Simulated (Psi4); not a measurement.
# CH2BCl2F (SMILES FB(Cl)CCl) at BHLYP/6-31G(d) (spherical functions)

Aim: the energy change on altering one bond length of CH2BCl2F at BHLYP/6-31G* (spherical functions), from 2 runs. 

The results are computed with Psi4 1.11.

1 further run of the same task is left out (set aside as unsound or not needed). Runs told in other sessions of the task aren't counted.

### Step 1. The system as given

The species is CH2BCl2F (7 atoms), meant as a singlet with charge 0. SMILES: `FB(Cl)CCl`. The shape is that of a PBE0-D4/def2-TZVP optimisation. This is one conformer, not always the lowest.

Bond lengths: F1–B2 1.315 Å, B2–Cl3 1.747 Å, B2–C4 1.569 Å, C4–Cl5 1.795 Å, C4–H6 1.089 Å, C4–H7 1.087 Å. Angles: F1–B2–Cl3 118.1°, F1–B2–C4 120.1°, Cl3–B2–C4 121.8°, B2–C4–Cl5 103.6°, B2–C4–H6 113.2°, B2–C4–H7 114.4°, Cl5–C4–H6 107.3°, Cl5–C4–H7 107.4°, H6–C4–H7 110.3°.

### Step 2. Energy and gradient at BHLYP/6-31G(d) (spherical functions)

The input, run.py:

```python
import numpy as np
from ase.calculators.psi4 import Psi4
from ase import Atoms

a = Atoms(['F', 'B', 'Cl', 'C', 'Cl', 'H', 'H'], positions=[
    [1.449400, -0.768200, 1.018700],
    [0.354900, -0.746900, 0.290100],
    [-0.248500, -2.263700, -0.333500],
    [-0.356700, 0.616100, -0.021200],
    [0.484700, 1.203800, -1.493400],
    [-0.209600, 1.364300, 0.756900],
    [-1.413000, 0.526600, -0.263300],
])
calc = Psi4(atoms=a, method='bhhlyp', basis='6-31G*', memory='2200MB', num_threads=1, charge=0, multiplicity=1, label='psi4-calc')
calc.psi4.set_options({'puream': True, 'e_convergence': 1e-09, 'd_convergence': 1e-08, 'scf_type': 'pk', 'dft_radial_points': 99, 'dft_spherical_points': 590})
a.calc = calc

forces = a.get_forces()
print(f'energy: {a.get_potential_energy():.6f} eV')
print('forces / eV A^-1')
print(np.round(forces, 5))
```

Started as:

```console
$ python run.py
```

psi4-calc.dat:

```text
[...]
  Running in c1 symmetry.
[...]
  Nuclear repulsion =  251.699498113820709
[...]
  Multiplicity = 1
[...]
  Nalpha       = 28
  Nbeta        = 28
[...]
    Number of basis functions: 82
[...]
   @RKS iter   1: -1084.32317781749930   -3.44523e-01   4.84431e-03 DIIS/ADIIS
[...]
   @RKS iter  11: -1084.39441624577967   -1.27329e-11   9.86239e-09 DIIS
[...]
    Orbital Energies [Eh]
    ---------------------
    Doubly Occupied:
       1A   -102.802492     2A   -102.800291     3A    -25.347145
       4A    -10.649951     5A     -9.896344     6A     -9.891395
       7A     -7.546076     8A     -7.543275     9A     -7.542175
      10A     -7.540912    11A     -7.535692    12A     -7.535403
      13A     -7.207193    14A     -1.400293    15A     -0.989272
      16A     -0.965108    17A     -0.793932    18A     -0.667922
      19A     -0.592455    20A     -0.575894    21A     -0.563116
      22A     -0.525782    23A     -0.493796    24A     -0.455732
      25A     -0.415406    26A     -0.400626    27A     -0.373352
      28A     -0.363693
[...]
  @RKS Final Energy: -1084.39441624577967
   => Energetics <=
    Nuclear Repulsion Energy =            251.6994981138207095
    One-Electron Energy =               -1996.9317173947338233
    Two-Electron Energy =                 700.5662380349413070
    DFT Exchange-Correlation Energy =     -39.7284349998079023
    Empirical Dispersion Energy =           0.0000000000000000
    VV10 Nonlocal Energy =                  0.0000000000000000
    Total Energy =                      -1084.3944162457796665
[...]
 Multipole Moments:
 ------------------------------------------------------------------------------------
     Multipole            Electronic (a.u.)      Nuclear  (a.u.)        Total (a.u.)
 ------------------------------------------------------------------------------------
 L = 1.  Multiply by 2.5417464519 to convert [e a0] to [Debye]
 Dipole X            :          2.3653799           -2.8937503           -0.5283704
 Dipole Y            :         -3.0892306            3.3574661            0.2682354
 Dipole Z            :          0.2901287            0.2293251            0.5194538
 Magnitude           :                                                    0.7880088
[...]
  -Total Gradient:
     Atom            X                  Y                   Z
    ------   -----------------  -----------------  -----------------
       1        0.004510368057    -0.000236176798     0.003020936338
       2       -0.003935397685     0.000299805801    -0.004712379159
       3        0.000227518816     0.001036196226     0.000128201229
       4        0.004056503222    -0.000477764375    -0.004421574709
       5       -0.001914966106    -0.003155954894     0.004572228279
       6        0.001017145656     0.003265310449     0.002904219578
       7       -0.003952363426    -0.000716875040    -0.001484112082
[...]
```

Standard output:

```text
energy: -29507.875063 eV
forces / eV A^-1
[[-0.23193  0.01214 -0.15534]
 [ 0.20237 -0.01542  0.24232]
 [-0.0117  -0.05328 -0.00659]
 [-0.20859  0.02457  0.22737]
 [ 0.09847  0.16229 -0.23511]
 [-0.0523  -0.16791 -0.14934]
 [ 0.20324  0.03686  0.07632]]
```

Run time: 25 s. Hardware: 1 thread of AMD EPYC 7R43 (Zen 3), shared host; peak memory 1 GiB.

### Step 3. The distorted shape at the same level

The input, input.json:

```json
{
  "schema_name": "qcschema_input",
  "schema_version": 1,
  "molecule": {
    "schema_name": "qcschema_molecule",
    "schema_version": 2,
    "symbols": ["F", "B", "Cl", "C", "Cl", "H", "H"],
    "geometry": [3.33781947, -1.40094657, 2.06231859, 1.26951423, -1.36069541, 0.68546414, 0.12925349, -4.22703199, -0.49296907, -0.07521488, 1.2150013, 0.09719239, 1.51480068, 2.32559334, -2.68486241, 0.20276383, 2.62889439, 1.56758829, -2.67018301, 0.99512978, -0.49756489],
    "molecular_charge": 0,
    "molecular_multiplicity": 1,
    "fix_symmetry": "c1",
    "fix_com": true,
    "fix_orientation": true
  },
  "driver": "gradient",
  "model": {
    "method": "bhhlyp",
    "basis": "6-31G*"
  },
  "keywords": {
    "puream": true,
    "e_convergence": 1e-09,
    "d_convergence": 1e-08,
    "scf_type": "pk",
    "dft_radial_points": 99,
    "dft_spherical_points": 590
  }
}
```

Started as:

```console
$ psi4 --qcschema input.json -n 1 --memory 2200MB
```

stdout:

```text
[...]
  Running in c1 symmetry.
[...]
  Nuclear repulsion =  250.303041124229225
[...]
  Multiplicity = 1
[...]
  Nalpha       = 28
  Nbeta        = 28
[...]
    Number of basis functions: 82
[...]
   @RKS iter   1: -1084.28171726501682   -4.39729e-01   4.68738e-03 DIIS/ADIIS
[...]
   @RKS iter  12: -1084.35291155378127    6.82121e-13   3.71300e-09 DIIS
[...]
    Orbital Energies [Eh]
    ---------------------
    Doubly Occupied:
       1A   -102.803715     2A   -102.801527     3A    -25.349473
       4A    -10.677915     5A     -9.895365     6A     -9.894664
       7A     -7.546559     8A     -7.545116     9A     -7.541209
      10A     -7.539904    11A     -7.538946    12A     -7.538669
      13A     -7.209545    14A     -1.402434    15A     -0.987619
      16A     -0.964464    17A     -0.779118    18A     -0.666430
      19A     -0.587108    20A     -0.577809    21A     -0.564350
      22A     -0.500374    23A     -0.479199    24A     -0.456980
      25A     -0.414406    26A     -0.399081    27A     -0.368468
      28A     -0.362657
[...]
  @RKS Final Energy: -1084.35291155378127
   => Energetics <=
    Nuclear Repulsion Energy =            250.3030411242292246
    One-Electron Energy =               -1994.1340989178922882
    Two-Electron Energy =                 699.1566908310260260
    DFT Exchange-Correlation Energy =     -39.6785445911442025
    Empirical Dispersion Energy =           0.0000000000000000
    VV10 Nonlocal Energy =                  0.0000000000000000
    Total Energy =                      -1084.3529115537812686
[...]
 Multipole Moments:
 ------------------------------------------------------------------------------------
     Multipole            Electronic (a.u.)      Nuclear  (a.u.)        Total (a.u.)
 ------------------------------------------------------------------------------------
 L = 1.  Multiply by 2.5417464519 to convert [e a0] to [Debye]
 Dipole X            :        -61.8766539           61.4181588           -0.4584951
 Dipole Y            :         41.1077927          -40.8224213            0.2853714
 Dipole Z            :         30.8801324          -30.3817694            0.4983630
 Magnitude           :                                                    0.7348607
[...]
  -Total Gradient:
     Atom            X                  Y                   Z
    ------   -----------------  -----------------  -----------------
       1        0.004944376128    -0.001575916163     0.002894891070
       2        0.001295106278     0.003308115535    -0.002425241949
       3       -0.000583682489     0.000950063077    -0.000083753715
       4        0.081310834263     0.004182302300     0.018741988726
       5        0.001222957893    -0.001721696165     0.000855086641
       6        0.006293914463     0.002824883408     0.004561671619
       7       -0.094481807473    -0.007956609156    -0.024533792437
[...]
```

The result, in JSON:

```text
{
 "driver": "gradient",
 "model": {
  "method": "bhhlyp",
  "basis": "6-31G*"
 },
 "success": true,
 "return_result": [0.0049443761283403664, -0.0015759161629494748, 0.0028948910703195663, 0.0012951062780435924, 0.003308115534966495, -0.002425241948723608, -0.0005836824887527695, 0.000950063077220259, -8.375371503216433e-05, 0.08131083426304143, 0.004182302300121579, 0.018741988725911134, 0.0012229578931943624, -0.0017216961646464891, 0.0008550866405604429, 0.006293914462916661, 0.002824883407831061, 0.004561671618880228, -0.09448180747282627, -0.007956609155560072, -0.024533792437287955],
 "properties": {
  "calcinfo_nbasis": 82,
  "calcinfo_nmo": 82,
  "calcinfo_nalpha": 28,
  "calcinfo_nbeta": 28,
  "calcinfo_natom": 7,
  "nuclear_repulsion_energy": 250.30304112422922,
  "return_energy": -1084.3529115537813,
  "return_gradient": [0.0049443761283403664, -0.0015759161629494748, 0.0028948910703195663, 0.0012951062780435924, 0.003308115534966495, -0.002425241948723608, -0.0005836824887527695, 0.000950063077220259, -8.375371503216433e-05, 0.08131083426304143, 0.004182302300121579, 0.018741988725911134, 0.0012229578931943624, -0.0017216961646464891, 0.0008550866405604429, 0.006293914462916661, 0.002824883407831061, 0.004561671618880228, -0.09448180747282627, -0.007956609155560072, -0.024533792437287955],
  "scf_one_electron_energy": -1994.1340989178923,
  "scf_two_electron_energy": 699.156690831026,
  "scf_xc_energy": -39.6785445911442,
  "scf_dipole_moment": [-0.45849511401259946, 0.28537144674982073, 0.4983629777620706],
  "scf_total_energy": -1084.3529115537813,
  "scf_total_gradient": [0.0049443761283403664, -0.0015759161629494748, 0.0028948910703195663, 0.0012951062780435924, 0.003308115534966495, -0.002425241948723608, -0.0005836824887527695, 0.000950063077220259, -8.375371503216433e-05, 0.08131083426304143, 0.004182302300121579, 0.018741988725911134, 0.0012229578931943624, -0.0017216961646464891, 0.0008550866405604429, 0.006293914462916661, 0.002824883407831061, 0.004561671618880228, -0.09448180747282627, -0.007956609155560072, -0.024533792437287955],
  "scf_iterations": 12
 }
}
```

Run time: 25 s. Hardware: 1 thread of AMD EPYC 7R43 (Zen 3), shared host; peak memory 1 GiB.

### Step 4. What came out

At BHLYP/6-31G* (spherical functions):

```
                                                         quantity           value
                                        first shape: total energy  -1084.39442 Eh
                                       first shape: dipole moment          2.00 D
                                         first shape: HOMO energy        -9.90 eV
                                         first shape: LUMO energy         0.02 eV
                                       first shape: HOMO–LUMO gap         9.91 eV
                            first shape: largest force on an atom      0.316 eV/Å
                                    distorted shape: total energy  -1084.35291 Eh
                                   distorted shape: dipole moment          1.87 D
                                     distorted shape: HOMO energy        -9.87 eV
                                     distorted shape: LUMO energy        -0.01 eV
                                   distorted shape: HOMO–LUMO gap         9.86 eV
                        distorted shape: largest force on an atom      5.036 eV/Å
energy change with the C4–H7 bond stretched from 1.087 to 1.414 Å        1.129 eV
```

What this shows: With the C4–H7 bond stretched from 1.087 to 1.414 Å the energy rises by 1.13 eV (26 kcal/mol). The first shape isn't relaxed at this level, so the change isn't measured from a minimum. The largest force (first shape) is 0.32 eV/Å: the shape isn't a stationary point for this species at this level.
